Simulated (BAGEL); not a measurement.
# AlH3Br− (SMILES [AlH3-][Br]): B3LYP/6-31G(d) (density fitting with qzvpp-jkfit, spherical functions)

Aim: the energy change on altering one bond length of AlH3Br− at B3LYP/6-31G* (density fitting with qzvpp-jkfit, spherical functions), from 2 runs. 

Program for the calculation: BAGEL 1.2.2.

7 further runs of the same task are left out: 2 for a known fault of the program, 4 that didn't finish, 1 set aside as unsound or not needed.

## (1) The system as given

AlH3Br− has 5 atoms, charge -1, and is taken as a singlet. As SMILES, `[AlH3-][Br]`. Geometry: a GFN2-xTB relaxation, a rough one for these elements and not checked as a minimum.

Bond lengths: Al1–Br2 2.304 Å, Al1–H3 1.604 Å, Al1–H4 1.604 Å, Al1–H5 1.604 Å. Angles: Br2–Al1–H3 106.9°, Br2–Al1–H4 106.9°, Br2–Al1–H5 106.9°, H3–Al1–H4 112.0°, H3–Al1–H5 111.9°, H4–Al1–H5 111.9°.

## (2) A single-point energy at B3LYP/6-31G(d) (density fitting with qzvpp-jkfit, spherical functions)

File job.json:

```json
{ "bagel" : [

{
  "title" : "molecule",
  "basis" : "6-31gs.json",
  "df_basis" : "qzvpp-jkfit",
  "angstrom" : "true",
  "geometry" : [
    { "atom" : "Al", "xyz" : [    0.111890,   -0.001540,   -0.142390 ] },
    { "atom" : "Br", "xyz" : [   -1.314590,    0.020460,    1.667290 ] },
    { "atom" : "H", "xyz" : [    0.134100,    1.487580,   -0.738230 ] },
    { "atom" : "H", "xyz" : [   -0.483530,   -1.058610,   -1.191520 ] },
    { "atom" : "H", "xyz" : [    1.552130,   -0.447890,    0.404850 ] }
  ]
},
{ "title" : "ks", "xc_func" : "b3lyp", "charge" : -1 },
{ "title" : "print", "file" : "orbitals.molden", "orbitals" : "true" }

]}
```

The basis set 6-31G* is read from a file made from the Basis Set Exchange's data (not shown).

Launch:

```console
$ BAGEL_NUM_THREADS=1 BAGEL job.json > job.out
```

Log:

```text
* using 1 threads per process

  ===============================================================
  ===============================================================

  *** Geometry ***

  { "atom" : "Al", "xyz" : [      0.211441,     -0.002910,     -0.269078 ] },
  { "atom" : "Br", "xyz" : [     -2.484215,      0.038664,      3.150721 ] },
  { "atom" : "H", "xyz" : [      0.253412,      2.811119,     -1.395053 ] },
  { "atom" : "H", "xyz" : [     -0.913739,     -2.000483,     -2.251646 ] },
  { "atom" : "H", "xyz" : [      2.933101,     -0.846389,      0.765056 ] },

  Number of auxiliary basis functions:      448

  Since a DF basis is specified, we compute 2- and 3-index integrals:
    o Being stored without compression. Storage requirement is 0.011 GB

  Number of basis functions:       56
  Number of electrons      :       51

    * METHOD: MOLECULE                             0.19

  *** Kohn-Sham DFT ***

    * Removing 6950 points whose weight is below 1.00e-10
    * Grid points: 67580

  === Nuclear Repulsion ===
   135.4911885057

       - DIIS with orbital gradients will be used.

  === KS iteration (b3lyp / 6-31gs.json) ===
      0      -2732.09586955          0.15722983           0.20
      1      -2421.76020201          0.24078846           0.18
      2      -2628.12251387          0.14681764           0.17
      3      -2759.30701869          0.20750215           0.17
      4      -2809.58261885          0.09126278           0.17
      5      -2815.72173543          0.05360820           0.17
      6      -2818.01692679          0.02787954           0.17
      7      -2818.15996163          0.01253148           0.16
      8      -2818.18603551          0.00879495           0.17
      9      -2818.21914654          0.00318679           0.17
     10      -2818.22111052          0.00058414           0.17
     11      -2818.22130191          0.00009484           0.17
     12      -2818.22130494          0.00002997           0.16
     13      -2818.22130524          0.00000347           0.16
     14      -2818.22130525          0.00000092           0.16
     15      -2818.22130525          0.00000013           0.16
     16      -2818.22130525          0.00000006           0.16
     17      -2818.22130525          0.00000001           0.16
     18      -2818.22130525          0.00000000           0.17
    * SCF iteration converged.

    * Permanent dipole moment:
           (    0.988031,    -0.015776,    -1.251864) a.u.

    * METHOD: KS                                   3.42

    * METHOD: PRINT                                0.01

  ===============================================================
```

Wall time 3.9 s (1 thread of Arm Neoverse V1, shared host); peak memory 0.24 GiB.

## (3) The distorted shape at the same level

File input.json:

```json
{ "bagel" : [

{
  "title" : "molecule",
  "basis" : "6-31gs.json",
  "df_basis" : "qzvpp-jkfit",
  "angstrom" : "true",
  "geometry" : [
    { "atom" : "Al", "xyz" : [    0.825128,   -0.012540,   -1.047227 ] },
    { "atom" : "Br", "xyz" : [   -1.314590,    0.020460,    1.667290 ] },
    { "atom" : "H", "xyz" : [    0.847338,    1.476580,   -1.643067 ] },
    { "atom" : "H", "xyz" : [    0.229708,   -1.069610,   -2.096357 ] },
    { "atom" : "H", "xyz" : [    2.265368,   -0.458890,   -0.499987 ] }
  ]
},
{
  "title" : "ks",
  "xc_func" : "b3lyp",
  "charge" : -1
},
{
  "title" : "print",
  "file" : "orbitals.molden",
  "orbitals" : "true"
}

]}
```

The basis set 6-31G* is read from a file made from the Basis Set Exchange's data (not shown).

Launch:

```console
$ BAGEL_NUM_THREADS=1 BAGEL input.json > input.out
```

Log:

```text
* using 1 threads per process

  ===============================================================
  ===============================================================

  *** Geometry ***

  { "atom" : "Al", "xyz" : [      1.559266,     -0.023697,     -1.978972 ] },
  { "atom" : "Br", "xyz" : [     -2.484215,      0.038664,      3.150721 ] },
  { "atom" : "H", "xyz" : [      1.601237,      2.790332,     -3.104947 ] },
  { "atom" : "H", "xyz" : [      0.434085,     -2.021270,     -3.961541 ] },
  { "atom" : "H", "xyz" : [      4.280925,     -0.867176,     -0.944838 ] },

  Number of auxiliary basis functions:      448

  Since a DF basis is specified, we compute 2- and 3-index integrals:
    o Being stored without compression. Storage requirement is 0.011 GB

  Number of basis functions:       56
  Number of electrons      :       51

    * METHOD: MOLECULE                             0.18

  *** Kohn-Sham DFT ***

    * Removing 6005 points whose weight is below 1.00e-10
    * Grid points: 68525

  === Nuclear Repulsion ===
    96.3107855326

       - DIIS with orbital gradients will be used.

  === KS iteration (b3lyp / 6-31gs.json) ===
      0      -2730.20719897          0.15443508           0.21
      1      -2393.02333620          0.21263929           0.18
      2      -2615.26667379          0.13860701           0.17
      3      -2796.28600376          0.07492304           0.17
      4      -2802.35091451          0.06252820           0.17
      5      -2814.54997210          0.05863886           0.17
      6      -2818.15724918          0.01259974           0.17
      7      -2817.90763612          0.02055183           0.17
      8      -2817.62661633          0.02839875           0.17
      9      -2817.77056014          0.02502949           0.17
     10      -2818.18013162          0.00340607           0.17
     11      -2818.18728553          0.00047756           0.17
     12      -2818.18737017          0.00018351           0.17
     13      -2818.18738037          0.00002681           0.17
     14      -2818.18738063          0.00000542           0.17
     15      -2818.18738064          0.00000519           0.17
     16      -2818.18738065          0.00000058           0.17
     17      -2818.18738065          0.00000010           0.17
     18      -2818.18738065          0.00000003           0.16
     19      -2818.18738065          0.00000001           0.17
    * SCF iteration converged.

    * Permanent dipole moment:
           (    0.226865,    -0.003908,    -0.286283) a.u.

    * METHOD: KS                                   3.63

    * METHOD: PRINT                                0.01

  ===============================================================
```

Run time: 4.2 s. Hardware: 1 thread of Arm Neoverse V1, shared host; peak memory 0.24 GiB.

## (4) Outcome

Level: B3LYP/6-31G* (density fitting with qzvpp-jkfit, spherical functions).

| quantity | value |
| --- | --- |
| first shape: total energy | -2818.22131 Eh |
| first shape: HOMO energy | -2.11 eV |
| first shape: LUMO energy | 5.09 eV |
| first shape: HOMO–LUMO gap (to an unbound level, set by the basis) | 7.19 eV |
| distorted shape: total energy | -2818.18738 Eh |
| distorted shape: HOMO energy | -1.76 eV |
| distorted shape: LUMO energy | 2.59 eV |
| distorted shape: HOMO–LUMO gap (to an unbound level, set by the basis) | 4.35 eV |
| energy change with the Al1–Br2 bond stretched from 2.304 to 3.457 Å | 0.923 eV |

With the Al1–Br2 bond stretched from 2.304 to 3.457 Å the energy rises by 0.92 eV (21.3 kcal/mol). The first shape isn't relaxed at this level, so the change isn't measured from a minimum.
